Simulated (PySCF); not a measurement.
# BH10NSi2: core binding energies at several levels of theory, part 2 of 3

PySCF 2.14.0. Atoms count from 0. Earlier steps stand in the parts before.

## 6. X-ray photoelectron lines: PBE, X2C

Job settings and geometry (Å):

```
{"job": {"kind": "xps", "xc": "PBE"}, "charge": 0, "multiplicity": 1}
N     -1.777668     0.208048     0.371378
B     -1.028840    -0.983469    -0.441563
Si     0.751176    -0.277301    -1.117442
Si     1.895997     0.644160     0.720368
H     -2.033784     0.981333    -0.245245
H     -2.635053    -0.132619     0.809328
H     -1.181038     0.595154     1.108319
H     -1.782551    -1.317267    -1.342953
H     -0.836828    -1.879709     0.367119
H      0.662331     0.851215    -2.115792
H      1.641689    -1.315573    -1.730583
H      2.410620    -0.412363     1.650084
H      0.898067     1.437308     1.538295
H      3.016135     1.592188     0.421849
```

Level: delta-SCF UKS PBE, pcX-2 on the ionised atom, pcseg-1 elsewhere, spin-free X2C.

The program printed:

```text
ground state, core basis on atom 0 (N), 145 functions
  cycle   1  E = -665.23492082  |g| = 4.25e-01
  cycle   2  E = -665.18672755  |g| = 5.76e-01
  cycle   3  E = -665.29749529  |g| = 8.55e-02
  cycle   4  E = -665.29986016  |g| = 3.12e-02
  cycle   5  E = -665.30008482  |g| = 8.99e-03
  cycle   6  E = -665.30010953  |g| = 2.23e-03
  cycle   7  E = -665.30011116  |g| = 3.13e-04
  E(ground) = -665.29969858 Eh
hole in N 1s of atom 0
  cycle   1  E = -649.65225335  |g| = 1.87e+00
  cycle   2  E = -640.81554095  |g| = 3.73e+00
  cycle   3  E = -649.95664069  |g| = 5.92e-01
  cycle   4  E = -649.52165458  |g| = 8.02e-01
  cycle   5  E = -650.31259153  |g| = 1.47e-01
  cycle   6  E = -650.32122227  |g| = 9.69e-02
  cycle   7  E = -650.32978185  |g| = 2.10e-02
  cycle   8  E = -650.33006721  |g| = 6.40e-03
  cycle   9  E = -650.33009807  |g| = 1.88e-03
  cycle  10  E = -650.33009954  |g| = 3.24e-04
  E(ion) = -650.32966621 Eh   <S^2> = 0.7588   hole on atom = 1.000   binding energy = 407.355 eV
ground state, core basis on atom 1 (B), 145 functions
  cycle   1  E = -665.28328854  |g| = 5.75e-02
  cycle   2  E = -665.28320168  |g| = 2.71e-02
  cycle   3  E = -665.28318674  |g| = 2.80e-02
  cycle   4  E = -665.28335489  |g| = 2.26e-03
  cycle   5  E = -665.28335959  |g| = 4.80e-04
  E(ground) = -665.28319075 Eh
hole in B 1s of atom 1
  cycle   1  E = -657.73867168  |g| = 1.19e+00
  cycle   2  E = -655.66110978  |g| = 2.09e+00
  cycle   3  E = -658.06548025  |g| = 4.23e-01
  cycle   4  E = -658.14230170  |g| = 2.93e-01
  cycle   5  E = -658.17642854  |g| = 8.69e-02
  cycle   6  E = -658.18012905  |g| = 1.62e-02
  cycle   7  E = -658.18032021  |g| = 3.38e-03
  cycle   8  E = -658.18032791  |g| = 7.61e-04
  cycle   9  E = -658.18032773  |g| = 3.34e-04
  E(ion) = -658.18019548 Eh   <S^2> = 0.7625   hole on atom = 1.000   binding energy = 193.282 eV
ground state, core basis on atom 2 (Si), 156 functions
  cycle   1  E = -665.35288242  |g| = 2.65e-01
  cycle   2  E = -665.35288971  |g| = 3.52e-02
  cycle   3  E = -665.35280816  |g| = 3.08e-02
  cycle   4  E = -665.35301862  |g| = 7.21e-03
  cycle   5  E = -665.35303441  |g| = 1.01e-03
  cycle   6  E = -665.35303673  |g| = 2.26e-04
  E(ground) = -665.35272084 Eh
hole in Si 1s of atom 2
  cycle   1  E = -596.56870636  |g| = 4.42e+00
  cycle   2  E = -596.45112081  |g| = 2.35e+00
  cycle   3  E = -597.15596573  |g| = 8.58e-01
  cycle   4  E = -597.58805569  |g| = 3.47e-01
  cycle   5  E = -597.67106326  |g| = 5.89e-02
  cycle   6  E = -597.67163947  |g| = 4.52e-02
  cycle   7  E = -597.67248954  |g| = 5.10e-03
  cycle   8  E = -597.67250589  |g| = 1.47e-03
  cycle   9  E = -597.67250732  |g| = 4.75e-04
  E(ion) = -597.67218093 Eh   <S^2> = 0.7515   hole on atom = 1.000   binding energy = 1841.681 eV
hole in Si 2p of atom 2
  cycle   1  E = -661.15573361  |g| = 1.23e+00
  cycle   2  E = -660.86602696  |g| = 1.26e+00
  cycle   3  E = -661.45448091  |g| = 2.42e-01
  cycle   4  E = -661.49599231  |g| = 8.86e-02
  cycle   5  E = -661.50072160  |g| = 3.48e-02
  cycle   6  E = -661.50124376  |g| = 3.43e-03
  cycle   7  E = -661.50125104  |g| = 1.08e-03
  cycle   8  E = -661.50125180  |g| = 3.39e-04
  E(ion) = -661.50100087 Eh   <S^2> = 0.7517   hole on atom = 1.002   binding energy = 104.811 eV
  2p3/2 = 104.647 eV   2p1/2 = 105.273 eV
ground state, core basis on atom 3 (Si), 156 functions
  cycle   1  E = -665.35319528  |g| = 2.66e-01
  cycle   2  E = -665.35323404  |g| = 3.48e-02
  cycle   3  E = -665.35321879  |g| = 2.67e-02
  cycle   4  E = -665.35335178  |g| = 4.99e-03
  cycle   5  E = -665.35336180  |g| = 3.93e-04
  E(ground) = -665.35297960 Eh
hole in Si 1s of atom 3
  cycle   1  E = -596.54797619  |g| = 4.42e+00
  cycle   2  E = -594.11799263  |g| = 2.94e+00
  cycle   3  E = -586.96484061  |g| = 2.80e+00
  cycle   4  E = -597.53457270  |g| = 4.13e-01
  cycle   5  E = -597.54235993  |g| = 4.39e-01
  cycle   6  E = -597.64439627  |g| = 7.54e-02
  cycle   7  E = -597.64736496  |g| = 2.07e-02
  cycle   8  E = -597.64755255  |g| = 6.47e-03
  cycle   9  E = -597.64757863  |g| = 1.15e-03
  cycle  10  E = -597.64758037  |g| = 2.93e-04
  E(ion) = -597.64717378 Eh   <S^2> = 0.7515   hole on atom = 1.000   binding energy = 1842.369 eV
hole in Si 2p of atom 3
  cycle   1  E = -661.13332192  |g| = 1.23e+00
  cycle   2  E = -660.49171395  |g| = 1.43e+00
  cycle   3  E = -661.35163734  |g| = 3.74e-01
  cycle   4  E = -661.45979125  |g| = 1.42e-01
  cycle   5  E = -661.47170479  |g| = 6.14e-02
  cycle   6  E = -661.47433208  |g| = 9.10e-03
  cycle   7  E = -661.47438469  |g| = 4.36e-03
  cycle   8  E = -661.47439293  |g| = 1.46e-03
  cycle   9  E = -661.47439406  |g| = 2.96e-04
  E(ion) = -661.47399643 Eh   <S^2> = 0.7519   hole on atom = 1.002   binding energy = 105.553 eV
  2p3/2 = 105.323 eV   2p1/2 = 105.947 eV
```

It took 22 s on 1 thread of Arm Neoverse V1, shared host; peak memory 0.63 GiB.

The holes in one table. −ε is the ground-state orbital energy:

| hole | stands for | environment | ΔSCF (eV; 2p as the shell's mean) | −ε (eV) | ⟨S²⟩ |
| --- | --- | --- | --- | --- | --- |
| N1s on N0 | N0 | donor nitrogen of a Lewis adduct | 407.36 | 383.4 | 0.759 |
| B1s on B1 | B1 | boron bonded to N, Si, 2 H | 193.28 | 175.9 | 0.763 |
| Si1s on Si2 | Si2 | silicon bonded to B, Si, 2 H | 1841.68 | 1782.4 | 0.752 |
| Si2p on Si2 | Si2 | silicon bonded to B, Si, 2 H | 104.86 | 93.0 | 0.752 |
| Si1s on Si3 | Si3 | silicon bonded to Si, 3 H | 1842.37 | 1783.0 | 0.751 |
| Si2p on Si3 | Si3 | silicon bonded to Si, 3 H | 105.53 | 93.6 | 0.752 |

With the spin-orbit splitting: Si2 2p3/2 104.65, 2p1/2 105.27 eV; Si3 2p3/2 105.32, 2p1/2 105.95 eV. The table gives each 2p level as the mean over the whole 2p shell (two parts 2p3/2, one part 2p1/2), which differs a little from the single hole in the log.

## 7. Core holes by ΔSCF: HF, X2C

Same as in step 6 but for these lines:

```diff
@@ -1,2 +1,2 @@
-{"job": {"kind": "xps", "xc": "PBE"}, "charge": 0, "multiplicity": 1}
+{"job": {"kind": "xps", "xc": "HF"}, "charge": 0, "multiplicity": 1}
 N     -1.777668     0.208048     0.371378
```

Level: delta-SCF UKS HF, pcX-2 on the ionised atom, pcseg-1 elsewhere, spin-free X2C.

The program printed:

```text
ground state, core basis on atom 0 (N), 145 functions
  cycle   1  E = -663.84235154  |g| = 3.92e-01
  cycle   2  E = -663.90389674  |g| = 1.47e-01
  cycle   3  E = -663.91010109  |g| = 5.65e-02
  cycle   4  E = -663.91117987  |g| = 9.23e-03
  cycle   5  E = -663.91123275  |g| = 2.62e-03
  cycle   6  E = -663.91123805  |g| = 7.59e-04
  cycle   7  E = -663.91123849  |g| = 1.70e-04
  E(ground) = -663.91123849 Eh
hole in N 1s of atom 0
  cycle   1  E = -648.23949333  |g| = 1.84e+00
  cycle   2  E = -648.66928318  |g| = 9.61e-01
  cycle   3  E = -648.90968240  |g| = 1.06e-01
  cycle   4  E = -648.91357592  |g| = 2.12e-02
  cycle   5  E = -648.91412839  |g| = 1.13e-02
  cycle   6  E = -648.91436042  |g| = 3.42e-03
  cycle   7  E = -648.91438187  |g| = 9.08e-04
  cycle   8  E = -648.91438296  |g| = 2.33e-04
  E(ion) = -648.91438296 Eh   <S^2> = 0.7769   hole on atom = 1.000   binding energy = 408.085 eV
ground state, core basis on atom 1 (B), 145 functions
  cycle   1  E = -663.89420495  |g| = 2.60e-02
  cycle   2  E = -663.89428733  |g| = 6.91e-03
  cycle   3  E = -663.89429665  |g| = 2.65e-03
  cycle   4  E = -663.89429826  |g| = 2.91e-04
  E(ground) = -663.89429826 Eh
hole in B 1s of atom 1
  cycle   1  E = -656.33995402  |g| = 1.16e+00
  cycle   2  E = -656.65795909  |g| = 5.03e-01
  cycle   3  E = -656.76742710  |g| = 8.52e-02
  cycle   4  E = -656.77141973  |g| = 1.90e-02
  cycle   5  E = -656.77186235  |g| = 1.25e-02
  cycle   6  E = -656.77217242  |g| = 7.36e-03
  cycle   7  E = -656.77235179  |g| = 2.39e-03
  cycle   8  E = -656.77236948  |g| = 6.73e-04
  cycle   9  E = -656.77237046  |g| = 2.95e-04
  E(ion) = -656.77237046 Eh   <S^2> = 0.7876   hole on atom = 1.000   binding energy = 193.798 eV
ground state, core basis on atom 2 (Si), 156 functions
  cycle   1  E = -663.96549672  |g| = 7.12e-02
  cycle   2  E = -663.96563316  |g| = 5.21e-03
  cycle   3  E = -663.96563868  |g| = 1.02e-03
  cycle   4  E = -663.96563924  |g| = 3.89e-04
  E(ground) = -663.96563924 Eh
hole in Si 1s of atom 2
  cycle   1  E = -595.07017165  |g| = 4.32e+00
  cycle   2  E = -596.02599542  |g| = 1.03e+00
  cycle   3  E = -596.13679577  |g| = 8.60e-02
  cycle   4  E = -596.13902988  |g| = 1.49e-02
  cycle   5  E = -596.13917188  |g| = 4.67e-03
  cycle   6  E = -596.13920535  |g| = 2.47e-03
  cycle   7  E = -596.13921745  |g| = 1.52e-03
  cycle   8  E = -596.13922513  |g| = 6.63e-04
  cycle   9  E = -596.13922679  |g| = 2.05e-04
  E(ion) = -596.13922679 Eh   <S^2> = 0.7553   hole on atom = 1.000   binding energy = 1845.651 eV
hole in Si 2p of atom 2
  cycle   1  E = -659.78037506  |g| = 1.21e+00
  cycle   2  E = -660.07964141  |g| = 4.13e-01
  cycle   3  E = -660.11452808  |g| = 2.72e-02
  cycle   4  E = -660.11506206  |g| = 9.66e-03
  cycle   5  E = -660.11517671  |g| = 4.86e-03
  cycle   6  E = -660.11522568  |g| = 2.56e-03
  cycle   7  E = -660.11524133  |g| = 1.36e-03
  cycle   8  E = -660.11524740  |g| = 5.25e-04
  cycle   9  E = -660.11524826  |g| = 1.76e-04
  E(ion) = -660.11524826 Eh   <S^2> = 0.7604   hole on atom = 1.002   binding energy = 104.774 eV
  2p3/2 = 104.592 eV   2p1/2 = 105.186 eV
ground state, core basis on atom 3 (Si), 156 functions
  cycle   1  E = -663.96544527  |g| = 7.16e-02
  cycle   2  E = -663.96559331  |g| = 5.62e-03
  cycle   3  E = -663.96560055  |g| = 1.18e-03
  cycle   4  E = -663.96560133  |g| = 4.21e-04
  E(ground) = -663.96560133 Eh
hole in Si 1s of atom 3
  cycle   1  E = -595.04412285  |g| = 4.32e+00
  cycle   2  E = -596.00225251  |g| = 1.02e+00
  cycle   3  E = -596.10545579  |g| = 7.96e-02
  cycle   4  E = -596.10722104  |g| = 1.30e-02
  cycle   5  E = -596.10734272  |g| = 4.35e-03
  cycle   6  E = -596.10737604  |g| = 2.25e-03
  cycle   7  E = -596.10738950  |g| = 1.23e-03
  cycle   8  E = -596.10739485  |g| = 5.11e-04
  cycle   9  E = -596.10739572  |g| = 1.55e-04
  E(ion) = -596.10739572 Eh   <S^2> = 0.7553   hole on atom = 1.000   binding energy = 1846.516 eV
hole in Si 2p of atom 3
  cycle   1  E = -659.75490154  |g| = 1.20e+00
  cycle   2  E = -660.05391098  |g| = 3.99e-01
  cycle   3  E = -660.08406118  |g| = 2.63e-02
  cycle   4  E = -660.08464681  |g| = 1.01e-02
  cycle   5  E = -660.08480002  |g| = 5.64e-03
  cycle   6  E = -660.08488222  |g| = 2.87e-03
  cycle   7  E = -660.08490918  |g| = 1.16e-03
  cycle   8  E = -660.08491351  |g| = 3.63e-04
  E(ion) = -660.08491351 Eh   <S^2> = 0.7627   hole on atom = 1.002   binding energy = 105.599 eV
  2p3/2 = 105.394 eV   2p1/2 = 105.988 eV
```

Run time: 22 s. Hardware: 1 thread of Arm Neoverse V1, shared host; peak memory 0.74 GiB.

The holes in one table. −ε is the ground-state orbital energy:

| hole | stands for | environment | ΔSCF (eV; 2p as the shell's mean) | −ε (eV) | ⟨S²⟩ |
| --- | --- | --- | --- | --- | --- |
| N1s on N0 | N0 | donor nitrogen of a Lewis adduct | 408.09 | 426.5 | 0.777 |
| B1s on B1 | B1 | boron bonded to N, Si, 2 H | 193.80 | 205.6 | 0.788 |
| Si1s on Si2 | Si2 | silicon bonded to B, Si, 2 H | 1845.65 | 1874.7 | 0.755 |
| Si2p on Si2 | Si2 | silicon bonded to B, Si, 2 H | 104.79 | 113.9 | 0.760 |
| Si1s on Si3 | Si3 | silicon bonded to Si, 3 H | 1846.52 | 1875.4 | 0.755 |
| Si2p on Si3 | Si3 | silicon bonded to Si, 3 H | 105.59 | 114.6 | 0.763 |

With the spin-orbit splitting: Si2 2p3/2 104.59, 2p1/2 105.19 eV; Si3 2p3/2 105.39, 2p1/2 105.99 eV. The table gives each 2p level as the mean over the whole 2p shell (two parts 2p3/2, one part 2p1/2), which differs a little from the single hole in the log.

## 8. Core-electron binding energies: SCAN, X2C

Same as in step 7 but for these lines:

```diff
@@ -1,2 +1,2 @@
-{"job": {"kind": "xps", "xc": "HF"}, "charge": 0, "multiplicity": 1}
+{"job": {"kind": "xps", "basis": "pcX-1"}, "charge": 0, "multiplicity": 1}
 N     -1.777668     0.208048     0.371378
```

Method: delta-SCF UKS SCAN, pcX-1 on the ionised atom, pcseg-1 elsewhere, spin-free X2C.

The program printed:

```text
ground state, core basis on atom 0 (N), 124 functions
  cycle   1  E = -665.60021930  |g| = 3.60e-01
  cycle   2  E = -665.59377102  |g| = 3.95e-01
  cycle   3  E = -665.64674484  |g| = 6.07e-02
  cycle   4  E = -665.64801681  |g| = 2.06e-02
  cycle   5  E = -665.64812454  |g| = 6.93e-03
  cycle   6  E = -665.64813511  |g| = 1.49e-03
  cycle   7  E = -665.64813533  |g| = 3.14e-04
  E(ground) = -665.71249926 Eh
hole in N 1s of atom 0
  cycle   1  E = -649.96404346  |g| = 1.85e+00
  cycle   2  E = -642.78780667  |g| = 3.44e+00
  cycle   3  E = -650.34673709  |g| = 5.40e-01
  cycle   4  E = -650.52610753  |g| = 3.49e-01
  cycle   5  E = -650.63486398  |g| = 9.02e-02
  cycle   6  E = -650.64061329  |g| = 2.78e-02
  cycle   7  E = -650.64110305  |g| = 8.09e-03
  cycle   8  E = -650.64115889  |g| = 1.78e-03
  cycle   9  E = -650.64116180  |g| = 6.83e-04
  cycle  10  E = -650.64116299  |g| = 2.67e-04
  E(ion) = -650.70568336 Eh   <S^2> = 0.7649   hole on atom = 1.000   binding energy = 408.356 eV
ground state, core basis on atom 1 (B), 124 functions
  cycle   1  E = -665.64606574  |g| = 3.93e-02
  cycle   2  E = -665.64572361  |g| = 5.13e-02
  cycle   3  E = -665.64633276  |g| = 4.88e-03
  cycle   4  E = -665.64633782  |g| = 7.48e-04
  cycle   5  E = -665.64633713  |g| = 2.77e-04
  E(ground) = -665.71444596 Eh
hole in B 1s of atom 1
  cycle   1  E = -658.08769968  |g| = 1.17e+00
  cycle   2  E = -656.66427568  |g| = 1.76e+00
  cycle   3  E = -658.41747988  |g| = 3.85e-01
  cycle   4  E = -658.49981482  |g| = 1.87e-01
  cycle   5  E = -658.51399868  |g| = 6.66e-02
  cycle   6  E = -658.51605282  |g| = 1.18e-02
  cycle   7  E = -658.51615359  |g| = 5.47e-03
  cycle   8  E = -658.51618364  |g| = 1.89e-03
  cycle   9  E = -658.51618855  |g| = 7.56e-04
  cycle  10  E = -658.51618953  |g| = 3.10e-04
  E(ion) = -658.58579772 Eh   <S^2> = 0.7722   hole on atom = 1.000   binding energy = 193.980 eV
ground state, core basis on atom 2 (Si), 136 functions
  cycle   1  E = -665.74418642  |g| = 1.79e-01
  cycle   2  E = -665.74426972  |g| = 2.57e-02
  cycle   3  E = -665.74427701  |g| = 1.36e-02
  cycle   4  E = -665.74430439  |g| = 6.11e-03
  cycle   5  E = -665.74431313  |g| = 2.98e-04
  E(ground) = -665.76848817 Eh
hole in Si 1s of atom 2
  cycle   1  E = -596.86053204  |g| = 4.35e+00
  cycle   2  E = -597.06179155  |g| = 2.06e+00
  cycle   3  E = -597.63872293  |g| = 6.56e-01
  cycle   4  E = -597.89812796  |g| = 2.18e-01
  cycle   5  E = -597.93304831  |g| = 3.57e-02
  cycle   6  E = -597.93331336  |g| = 2.60e-02
  cycle   7  E = -597.93362154  |g| = 4.75e-03
  cycle   8  E = -597.93363112  |g| = 1.86e-03
  cycle   9  E = -597.93363444  |g| = 5.28e-04
  cycle  10  E = -597.93363441  |g| = 2.61e-04
  E(ion) = -597.96673288 Eh   <S^2> = 0.7527   hole on atom = 1.000   binding energy = 1844.980 eV
hole in Si 2p of atom 2
  cycle   1  E = -661.51675460  |g| = 1.23e+00
  cycle   2  E = -661.40920521  |g| = 1.06e+00
  cycle   3  E = -661.82435248  |g| = 1.89e-01
  cycle   4  E = -661.84996508  |g| = 6.23e-02
  cycle   5  E = -661.85247311  |g| = 1.87e-02
  cycle   6  E = -661.85262123  |g| = 5.56e-03
  cycle   7  E = -661.85263559  |g| = 1.31e-03
  cycle   8  E = -661.85263743  |g| = 5.99e-04
  cycle   9  E = -661.85263779  |g| = 2.68e-04
  E(ion) = -661.88926350 Eh   <S^2> = 0.7525   hole on atom = 1.002   binding energy = 105.559 eV
  2p3/2 = 105.385 eV   2p1/2 = 106.007 eV
ground state, core basis on atom 3 (Si), 136 functions
  cycle   1  E = -665.74410660  |g| = 1.81e-01
  cycle   2  E = -665.74416035  |g| = 3.53e-02
  cycle   3  E = -665.74422050  |g| = 2.63e-02
  cycle   4  E = -665.74449961  |g| = 5.35e-03
  cycle   5  E = -665.74450686  |g| = 9.24e-04
  cycle   6  E = -665.74450783  |g| = 7.83e-05
  E(ground) = -665.76851944 Eh
hole in Si 1s of atom 3
  cycle   1  E = -596.83888281  |g| = 4.35e+00
  cycle   2  E = -596.87909752  |g| = 2.11e+00
  cycle   3  E = -597.48776677  |g| = 7.42e-01
  cycle   4  E = -597.85472726  |g| = 2.57e-01
  cycle   5  E = -597.90375280  |g| = 7.29e-02
  cycle   6  E = -597.90675409  |g| = 2.87e-02
  cycle   7  E = -597.90731821  |g| = 5.70e-03
  cycle   8  E = -597.90733437  |g| = 2.97e-03
  cycle   9  E = -597.90733950  |g| = 7.15e-04
  cycle  10  E = -597.90734074  |g| = 1.70e-04
  E(ion) = -597.93959496 Eh   <S^2> = 0.7524   hole on atom = 1.000   binding energy = 1845.719 eV
hole in Si 2p of atom 3
  cycle   1  E = -661.49482018  |g| = 1.23e+00
  cycle   2  E = -661.30674584  |g| = 1.09e+00
  cycle   3  E = -661.77486781  |g| = 2.48e-01
  cycle   4  E = -661.82191120  |g| = 8.61e-02
  cycle   5  E = -661.82673905  |g| = 3.09e-02
  cycle   6  E = -661.82739835  |g| = 4.97e-03
  cycle   7  E = -661.82741228  |g| = 2.59e-03
  cycle   8  E = -661.82741699  |g| = 7.66e-04
  cycle   9  E = -661.82741666  |g| = 2.46e-04
  E(ion) = -661.86308520 Eh   <S^2> = 0.7525   hole on atom = 1.002   binding energy = 106.272 eV
  2p3/2 = 106.084 eV   2p1/2 = 106.705 eV
```

Run time: 30 s. Hardware: 1 thread of Arm Neoverse V1, shared host; peak memory 0.57 GiB.

Binding energies by hole, beside the orbital energy of the ground state; the difference holds orbital relaxation and, for a density functional, its self-interaction error:

| hole | stands for | environment | ΔSCF (eV; 2p as the shell's mean) | −ε (eV) | ⟨S²⟩ |
| --- | --- | --- | --- | --- | --- |
| N1s on N0 | N0 | donor nitrogen of a Lewis adduct | 408.36 | 388.6 | 0.765 |
| B1s on B1 | B1 | boron bonded to N, Si, 2 H | 193.98 | 178.7 | 0.772 |
| Si1s on Si2 | Si2 | silicon bonded to B, Si, 2 H | 1844.98 | 1792.2 | 0.753 |
| Si2p on Si2 | Si2 | silicon bonded to B, Si, 2 H | 105.59 | 95.1 | 0.753 |
| Si1s on Si3 | Si3 | silicon bonded to Si, 3 H | 1845.72 | 1792.8 | 0.752 |
| Si2p on Si3 | Si3 | silicon bonded to Si, 3 H | 106.29 | 95.7 | 0.752 |

With the spin-orbit splitting: Si2 2p3/2 105.39, 2p1/2 106.01 eV; Si3 2p3/2 106.08, 2p1/2 106.71 eV. The table gives each 2p level as the mean over the whole 2p shell (two parts 2p3/2, one part 2p1/2), which differs a little from the single hole in the log.

[end of part 2 of 3]
